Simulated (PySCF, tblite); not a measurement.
# C₆H₇ClGaN: geometry, infrared bands and NMR shifts

What infrared bands and NMR shifts should C₆H₇ClGaN (`C#CC#[C][Ga@-]([NH3+])([Cl])[CH]=C`) show?

Programs: tblite 0.8.0 and PySCF 2.14.0, with density-fitted response routines of our own. Each step states its level of theory. These are calculated values for one molecule in the gas phase, unless marked as measured. Atoms count from 0, in the outputs and in this text.

## Step 1: The starting structure

16 atoms, charge 0, multiplicity 1; geometry from: force field or distance geometry start.

Bonds of the start (Å): C0–C1 1.22, C1–C2 1.40, C2–C3 1.22, C3–Ga4 1.94, Ga4–N5 1.91, Ga4–Cl6 2.21, Ga4–C7 1.99, C7–C8 1.33, C0–H9 1.05, N5–H10 1.04, N5–H11 1.05, N5–H12 1.06, C7–H13 1.09, C8–H14 1.09, C8–H15 1.09.

## Step 2: Geometry optimisation with GFN2-xTB

The job: settings as JSON, then the geometry in Å.

```
{"job": {"kind": "relax", "xc": "GFN2-xTB", "basis": "xTB"}, "charge": 0, "multiplicity": 1}
C      3.797800    -2.811600    -1.036000
C      2.768500    -2.163600    -0.942800
C      1.593000    -1.421300    -0.810100
C      0.567800    -0.769600    -0.719700
Ga    -1.071400     0.257700    -0.535700
N     -2.174200    -0.506300     0.817100
Cl    -2.153100     0.241500    -2.463600
C     -0.615200     2.128700    -0.052400
C      0.041200     2.398400     1.069100
H      4.676900    -3.372500    -1.120300
H     -3.032900     0.070200     0.944900
H     -2.449100    -1.479100     0.551400
H     -1.649000    -0.536900     1.731800
H     -0.916900     2.925000    -0.726100
H      0.270500     3.438800     1.321100
H      0.338400     1.609400     1.755200
```

Run with:

```sh
OMP_NUM_THREADS=1 python probes_run.py task.json out
```

One launch serves the whole session: the jobs run in the order shown.

What it wrote:

```text
step      E/eV     max force
  0    -678.59453    2.977
  1    -678.80679    2.245
  2    -678.88673    4.244
  3    -679.02463    1.433
  4    -679.03565    2.722
  5    -679.09562    0.618
  6    -679.12309    0.544
  7    -679.15090    0.856
  8    -679.16866    0.351
  9    -679.17646    0.316
 10    -679.18375    0.280
 11    -679.19017    0.277
 12    -679.19394    0.172
 13    -679.19718    0.168
 14    -679.19952    0.205
 15    -679.20193    0.190
 16    -679.20409    0.124
 17    -679.20606    0.123
 18    -679.20822    0.160
 19    -679.21053    0.182
 20    -679.21234    0.141
 21    -679.21347    0.077
 22    -679.21424    0.105
 23    -679.21498    0.103
 24    -679.21588    0.105
 25    -679.21687    0.085
 26    -679.21785    0.107
 27    -679.21870    0.110
 28    -679.21936    0.065
 29    -679.21989    0.058
 30    -679.22043    0.087
 31    -679.22097    0.105
 32    -679.22146    0.081
 33    -679.22193    0.078
 34    -679.22238    0.067
 35    -679.22280    0.088
 36    -679.22313    0.062
 37    -679.22341    0.049
 38    -679.22370    0.057
 39    -679.22407    0.101
 40    -679.22448    0.101
 41    -679.22485    0.059
 42    -679.22520    0.064
 43    -679.22560    0.085
 44    -679.22610    0.117
 45    -679.22671    0.106
 46    -679.22740    0.071
 47    -679.22814    0.083
 48    -679.22902    0.129
 49    -679.23011    0.150
 50    -679.23136    0.110
 51    -679.23262    0.114
 52    -679.23388    0.103
 53    -679.23531    0.160
 54    -679.23679    0.155
 55    -679.23772    0.074
 56    -679.23698    0.195
 57    -679.23871    0.061
 58    -679.23896    0.044
 59    -679.23949    0.069
 60    -679.23988    0.063
 61    -679.24096    0.065
 62    -679.24141    0.052
 63    -679.24179    0.059
 64    -679.24204    0.056
 65    -679.24241    0.055
 66    -679.24278    0.060
 67    -679.24321    0.049
 68    -679.24345    0.050
 69    -679.24369    0.048
 70    -679.24390    0.038
 71    -679.24415    0.033
 72    -679.24437    0.035
 73    -679.24453    0.035
 74    -679.24466    0.032
 75    -679.24484    0.040
 76    -679.24516    0.054
 77    -679.24566    0.064
 78    -679.24619    0.059
 79    -679.24660    0.050
 80    -679.24693    0.050
 81    -679.24727    0.050
 82    -679.24769    0.048
 83    -679.24807    0.077
 84    -679.24758    0.122
 85    -679.24846    0.032
 86    -679.24858    0.032
 87    -679.24888    0.033
 88    -679.24903    0.064
 89    -679.24932    0.060
 90    -679.24955    0.043
 91    -679.24967    0.031
 92    -679.24978    0.034
 93    -679.24989    0.041
 94    -679.24999    0.031
 95    -679.25005    0.019
 96    -679.25008    0.016
 97    -679.25011    0.024
 98    -679.25017    0.028
 99    -679.25027    0.047
100    -679.25039    0.051
101    -679.25048    0.028
102    -679.25051    0.011
103    -679.25052    0.011
104    -679.25054    0.018
105    -679.25057    0.036
106    -679.25062    0.025
107    -679.25073    0.041
108    -679.25078    0.061
109    -679.25084    0.028
110    -679.25090    0.023
111    -679.25097    0.035
112    -679.25104    0.033
113    -679.25109    0.018
114    -679.25111    0.012
115    -679.25114    0.020
116    -679.25119    0.038
117    -679.25128    0.051
118    -679.25138    0.046
119    -679.25145    0.024
120    -679.25149    0.016
121    -679.25151    0.020
122    -679.25153    0.014
123    -679.25154    0.012
124    -679.25155    0.005
```

Step by step: (not every step is listed)

| step | energy from step 0 (eV) | largest force (eV/Å) |
| --- | --- | --- |
| 0 | 0.0000 | 2.9767 |
| 1 | -0.2123 | 2.2455 |
| 2 | -0.2922 | 4.2445 |
| 3 | -0.4301 | 1.4332 |
| 4 | -0.4411 | 2.7219 |
| 5 | -0.5011 | 0.6181 |
| 6 | -0.5286 | 0.5439 |
| 7 | -0.5564 | 0.8563 |
| 8 | -0.5741 | 0.3507 |
| 19 | -0.6160 | 0.1825 |
| 30 | -0.6259 | 0.0870 |
| 41 | -0.6303 | 0.0595 |
| 52 | -0.6394 | 0.1029 |
| 63 | -0.6473 | 0.0594 |
| 74 | -0.6501 | 0.0320 |
| 85 | -0.6539 | 0.0323 |
| 96 | -0.6556 | 0.0158 |
| 107 | -0.6562 | 0.0406 |
| 118 | -0.6569 | 0.0457 |
| 119 | -0.6569 | 0.0237 |
| 120 | -0.6570 | 0.0156 |
| 121 | -0.6570 | 0.0196 |
| 122 | -0.6570 | 0.0138 |
| 123 | -0.6570 | 0.0122 |
| 124 | -0.6570 | 0.0049 |

Distances of close pairs at the start and the end, largest changes first:

| bond | before (Å) | after (Å) | change (Å) |
| --- | --- | --- | --- |
| Ga4–N5 | 1.905 | 2.252 | +0.347 |
| Ga4–Cl6 | 2.211 | 2.099 | -0.112 |
| N5–H12 | 1.055 | 1.017 | -0.038 |
| C1–C2 | 1.397 | 1.361 | -0.036 |
| C3–Ga4 | 1.943 | 1.971 | +0.028 |
| N5–H11 | 1.045 | 1.019 | -0.026 |
| Ga4–C7 | 1.986 | 2.010 | +0.025 |
| N5–H10 | 1.042 | 1.018 | -0.024 |

The next job starts from the end point, and lists it.

## Step 3: Harmonic vibrations with GFN2-xTB

The job: settings as JSON, then the geometry in Å.

```
{"job": {"kind": "ir", "xc": "GFN2-xTB", "basis": "xTB"}, "charge": 0, "multiplicity": 1}
C      3.626782    -2.929641    -0.829871
C      2.666149    -2.202350    -0.800112
C      1.576452    -1.388262    -0.767960
C      0.588563    -0.677399    -0.697439
Ga    -0.968926     0.527854    -0.784725
N     -2.127782    -0.690298     0.713428
Cl    -2.261196     0.244731    -2.413799
C     -0.784244     2.317833     0.111144
C      0.250601     2.591490     0.896586
H      4.464956    -3.558682    -0.859581
H     -3.079839    -0.358931     0.853532
H     -2.174624    -1.634497     0.332644
H     -1.660748    -0.735478     1.616056
H     -1.527165     3.097636    -0.057106
H      0.380862     3.548304     1.387215
H      1.022558     1.856635     1.083817
```

What it wrote:

```text
mode    cm-1     km/mol
  1      31.7      0.07
  2      40.3      4.98
  3      43.2      4.12
  4      75.7      0.79
  5      86.0      0.62
  6      94.1      1.83
  7      98.6      3.75
  8     133.1      5.60
  9     143.5     11.83
 10     209.5      4.92
 11     223.0     16.71
 12     254.0     17.63
 13     261.3     23.74
 14     305.7     11.27
 15     360.3      4.33
 16     383.5     52.21
 17     398.6      0.94
 18     399.0     40.08
 19     406.6    167.00
 20     427.5     85.38
 21     506.8     74.61
 22     636.7     13.40
 23     638.4     14.21
 24     916.9     14.18
 25     977.6     15.88
 26     990.3     24.74
 27    1035.8     14.21
 28    1203.2    266.11
 29    1235.5     24.77
 30    1400.6      0.13
 31    1484.5     43.18
 32    1489.6     45.22
 33    1630.2      4.37
 34    2160.2     25.22
 35    2250.2     11.50
 36    2942.8     62.08
 37    3027.1     65.45
 38    3048.8     48.09
 39    3351.8     43.83
 40    3374.2     18.97
 41    3389.2      6.29
 42    3401.6      5.80
```

Which atoms move in the most intense modes:

| cm⁻¹ | km/mol | atoms |
| --- | --- | --- |
| 384 | 52.2 | H11 30 %, H10 13 %, C7 12 %, H14 12 % |
| 407 | 167.0 | H12 21 %, H10 20 %, Ga4 18 % |
| 428 | 85.4 | C7 22 %, H14 19 %, H11 18 %, H15 13 % |
| 507 | 74.6 | C7 57 %, Ga4 20 % |
| 1203 | 266.1 | H11 29 %, H10 28 %, H12 28 %, N5 16 % |
| 2943 | 62.1 | H13 92 % |
| 3027 | 65.5 | H14 74 %, H15 20 % |
| 3049 | 48.1 | H15 72 %, H14 18 % |

## Step 4: Nuclear shieldings: PBE0/pcSseg-1

Same as in step 3 but for these lines:

```diff
@@ -1,2 +1,2 @@
-{"job": {"kind": "ir", "xc": "GFN2-xTB", "basis": "xTB"}, "charge": 0, "multiplicity": 1}
+{"job": {"kind": "nmr", "xc": "PBE0", "basis": "pcSseg-1"}, "charge": 0, "multiplicity": 1}
 C      3.626782    -2.929641    -0.829871
```

With the program's defaults for keys left out, this is: GIAO PBE0/pcSseg-1 NMR shielding, non-relativistic, gas phase.

What it wrote:

```text
coarse grid: 67240 points
cycle   1  E = -2671.4529941344  dE =  4.333e-01  |g| = 1.096e+00  |ddm| = 4.257e+00
cycle   2  E = -2671.3983631582  dE =  5.463e-02  |g| = 1.280e+00  |ddm| = 1.736e+00
cycle   3  E = -2671.5899543092  dE = -1.916e-01  |g| = 1.244e-01  |ddm| = 1.012e+00
cycle   4  E = -2671.5904958069  dE = -5.415e-04  |g| = 9.560e-02  |ddm| = 1.561e-01
cycle   5  E = -2671.5928349279  dE = -2.339e-03  |g| = 2.615e-02  |ddm| = 9.292e-02
cycle   6  E = -2671.5930188254  dE = -1.839e-04  |g| = 4.576e-03  |ddm| = 2.881e-02
cycle   7  E = -2671.5930201542  dE = -1.329e-06  |g| = 3.822e-03  |ddm| = 5.730e-03
cycle   8  E = -2671.5930238032  dE = -3.649e-06  |g| = 5.464e-04  |ddm| = 3.005e-03
final grid: 140880 points
cycle   9  E = -2671.5930556318  dE =  1.922e-07  |g| = 1.094e-03  |ddm| = 2.936e-03
cycle  10  E = -2671.5930542430  dE =  1.389e-06  |g| = 2.528e-03  |ddm| = 2.837e-03
cycle  11  E = -2671.5930559433  dE = -1.700e-06  |g| = 2.137e-04  |ddm| = 2.005e-03
cycle  12  E = -2671.5930559541  dE = -1.088e-08  |g| = 3.688e-05  |ddm| = 1.788e-04
cycle  13  E = -2671.5930559545  dE = -3.470e-10  |g| = 8.857e-06  |ddm| = 3.622e-05
converged SCF energy = -2671.5930559545

GIAO shielding tensors (ppm)
atom      isotropic    diamagn.    paramagn.     s11        s22        s33       span
  0 C      117.616     264.599    -146.983     39.027     41.080    272.739    233.712
  1 C      112.049     244.694    -132.645     22.606     23.145    290.396    267.790
  2 C       88.783     249.018    -160.235     -4.254     -0.441    271.044    275.299
  3 C       91.983     271.895    -179.912     -9.484     -8.866    294.298    303.782
  4 Ga    1494.208    2638.516   -1144.309   1290.336   1523.379   1668.908    378.572
  5 N      225.532     316.850     -91.318    217.546    226.001    233.048     15.502
  6 Cl     996.839    1148.838    -151.999    912.972   1025.242   1052.302    139.331
  7 C       36.254     260.276    -224.022    -79.831     21.673    166.920    246.750
  8 C       41.955     255.514    -213.559    -84.688     48.162    162.392    247.080
  9 H       30.626      34.858      -4.232     25.007     25.061     41.809     16.803
 10 H       29.852      28.179       1.674     23.704     25.881     39.973     16.269
 11 H       29.617      29.491       0.126     24.294     26.683     37.874     13.580
 12 H       29.881      30.901      -1.020     23.840     26.063     39.739     15.899
 13 H       24.984      29.243      -4.259     22.394     24.098     28.460      6.066
 14 H       24.982      27.816      -2.834     22.117     24.099     28.729      6.612
 15 H       25.310      33.816      -8.505     21.978     23.457     30.496      8.518
```

Run time: 1.7 min. Hardware: 1 thread of Arm Neoverse N1, shared host; peak memory 1.1 GiB.

The references, computed at this level on geometries of the same kind, shield at (ppm): 1H TMS 31.72, 13C TMS 186.9, 15N NH3 267.7, 35Cl HCl 950. Their shielding less the atom's gives the shift. The references are single molecules in the gas phase, so shifts against H2O, NH3, PH3, H3PO4 or CFCl3 are not on the usual liquid scales and can be off by tens of ppm. Atoms listed in one row are averaged.

| atoms | environment | σ (ppm) | δ (ppm) |
| --- | --- | --- | --- |
| C7 | alkene CH | 36.3 | 150.7 |
| C8 | terminal =CH2 carbon | 42.0 | 145.0 |
| C2 | alkyne carbon | 88.8 | 98.1 |
| C3 | alkyne carbon | 92.0 | 94.9 |
| C1 | alkyne carbon | 112.0 | 74.9 |
| C0 | terminal alkyne carbon | 117.6 | 69.3 |
| H14 | hydrogen on a terminal =CH2 carbon | 24.98 | 6.74 |
| H13 | hydrogen on an alkene CH | 24.98 | 6.73 |
| H15 | hydrogen on a terminal =CH2 carbon | 25.31 | 6.41 |
| H10, H11, H12 | hydrogen on a donor nitrogen of a Lewis adduct | 29.78 | 1.93 |
| H9 | hydrogen on a terminal alkyne carbon | 30.63 | 1.09 |
| Ga4 | Ga bonded to 2 C, Cl, N | 1494 | – |
| N5 | donor nitrogen of a Lewis adduct | 225.5 | 42.2 |
| Cl6 | chlorine bonded to Ga | 997 | -47 |

The run also stored atomic charges by several schemes (e):

| atoms | Mulliken | IAO | Hirshfeld | ESP fit |
| --- | --- | --- | --- | --- |
| C0 | -0.45 | -0.21 | -0.08 | -0.47 |
| C1 | 0.25 | -0.03 | -0.04 | 0.21 |
| C2 | 0.12 | -0.05 | -0.06 | -0.17 |
| C3 | -0.46 | -0.30 | -0.18 | -0.18 |
| Ga4 | 1.13 | 0.72 | 0.40 | 0.58 |
| N5 | -0.49 | -0.60 | -0.18 | -0.86 |
| Cl6 | -0.43 | -0.35 | -0.24 | -0.32 |
| C7 | -0.58 | -0.42 | -0.18 | -0.28 |
| C8 | -0.15 | -0.28 | -0.10 | -0.32 |

Mayer bond orders: C0–C1 2.20, C1–C2 0.89, C2–C3 2.42, C3–Ga4 0.68, Ga4–N5 0.30, Ga4–Cl6 0.89, Ga4–C7 0.79, C7–C8 1.96.

The fields below are evaluated on a grid from the run's orbitals.

Frontier orbitals at PBE0/pcSseg-1, with the share of their density that lies nearest to each atom:

| orbital | energy (eV) | lies on |
| --- | --- | --- |
| HOMO | -7.18 | C0, C3 about 29 % each; C2 20 %; C1 13 % |
| LUMO | -0.98 | C3 19 %; C0, C2 about 14 % each; Ga4 12 % |

ELF in a plane through or near 6 of the atoms.

Ten even steps from '0' (0.00) to '9' (1.00):
```
0000000000000000000000000000
0000000000000000000000000000
0000000000000000010000000000
0000000000000000299300000000
0000000000000053599800000000
0000000000000599699400000000
0000002210000299334000000000
0003645541120067684000000000
0019986863444100475100000000
0019986865566500253100000000
0004767864676500000000000000
0000035531455116510000000000
0000012100231058851000000000
0000000000000184599100000000
0000000000000799799100000000
0000000000000798164000000000
0000000000000041000000000000
0000000000000000000000000000
0000000000000000000000000000
0000000000000000000000000000
```
The map spans 16.7 Å across and 11.1 Å up, centred on the molecule. Atoms in the plane (x, y in Å): N5 (1.2, -1.9), C8 (1.7, 2.1), H10 (2.1, -2.3), H11 (0.5, -2.6), H14 (2.4, 2.9), H15 (0.7, 2.2).

log10 of the density (e/Å³) in the same plane.

Ten even steps from '0' (-4.0) to '9' (0.8):
```
0000000000000000000000000000
0000000000000000011000000000
0000000000000012333200000000
0000000000000134555310000000
0000000000001356687520000000
0000122221112478887530000000
0002344443333478986531000000
0024566655444467886531000000
0035777776655555676531000000
0035788877766655665431000000
0024667776776655554320000000
0013455655666567754200000000
0001234444444579875200000000
0000012222333589986300000000
0000000000113588875300000000
0000000000002466554200000000
0000000000000244331000000000
0000000000000011100000000000
0000000000000000000000000000
0000000000000000000000000000
```
The map spans 16.7 Å across and 11.1 Å up, centred on the molecule. Atoms in the plane (x, y in Å): N5 (1.2, -1.9), C8 (1.7, 2.1), H10 (2.1, -2.3), H11 (0.5, -2.6), H14 (2.4, 2.9), H15 (0.7, 2.2).

On the surface of density 0.002 e/bohr³ the electrostatic potential runs from -1.04 V near Cl6 to 2.40 V near H10.

## Step 5: Outcome

```
                                                              quantity                                     value
                             strongest single infrared mode (GFN2-xTB)                     1203 cm⁻¹, 266 km/mol
                                          zero-point energy (GFN2-xTB)                             65.0 kcal/mol
                                13C shifts against TMS (PBE0/pcSseg-1)  150.7, 145.0, 98.1, 94.9, 74.9, 69.3 ppm
1H shifts against TMS (PBE0/pcSseg-1, means over atoms taken as alike)          6.74, 6.73, 6.41, 1.93, 1.09 ppm
                                15N shifts against NH3 (PBE0/pcSseg-1)                                  42.2 ppm
                               35Cl shifts against HCl (PBE0/pcSseg-1)                                   -47 ppm
                                      shieldings of Ga (PBE0/pcSseg-1)                            Ga4 1494.2 ppm
                                 surface potential, least and greatest                        -1.04 V and 2.40 V
```

In words: The optimisation took 124 steps and gained 0.657 eV; among the close pairs (by a distance rule), Ga4–N5 changed most, from 1.905 to 2.252 Å. All 42 modes are real, so the xTB geometry is a minimum. The strongest single mode, at 1203 cm⁻¹, moves mainly H11, H10 and H12. Unscaled tight-binding wavenumbers are off by several per cent, some by more. Its intensities can rank the bands wrongly. C7 (alkene CH) lies farthest downfield among carbon, at 150.7 ppm; as expected for a trigonal carbon in a double bond. At PBE0/pcSseg-1: Shielding is most anisotropic at Ga4 (span 379 ppm, paramagnetic term -1144 ppm). At PBE0/pcSseg-1, counted by nearest atom on the grid, the HOMO lies on C0, C3 about 29 % each; C2 20 %, the LUMO on C3 19 %; C0, C2 about 14 % each. Spin-orbit coupling is left out, which matters for shieldings and couplings at and beside the heavy atoms.
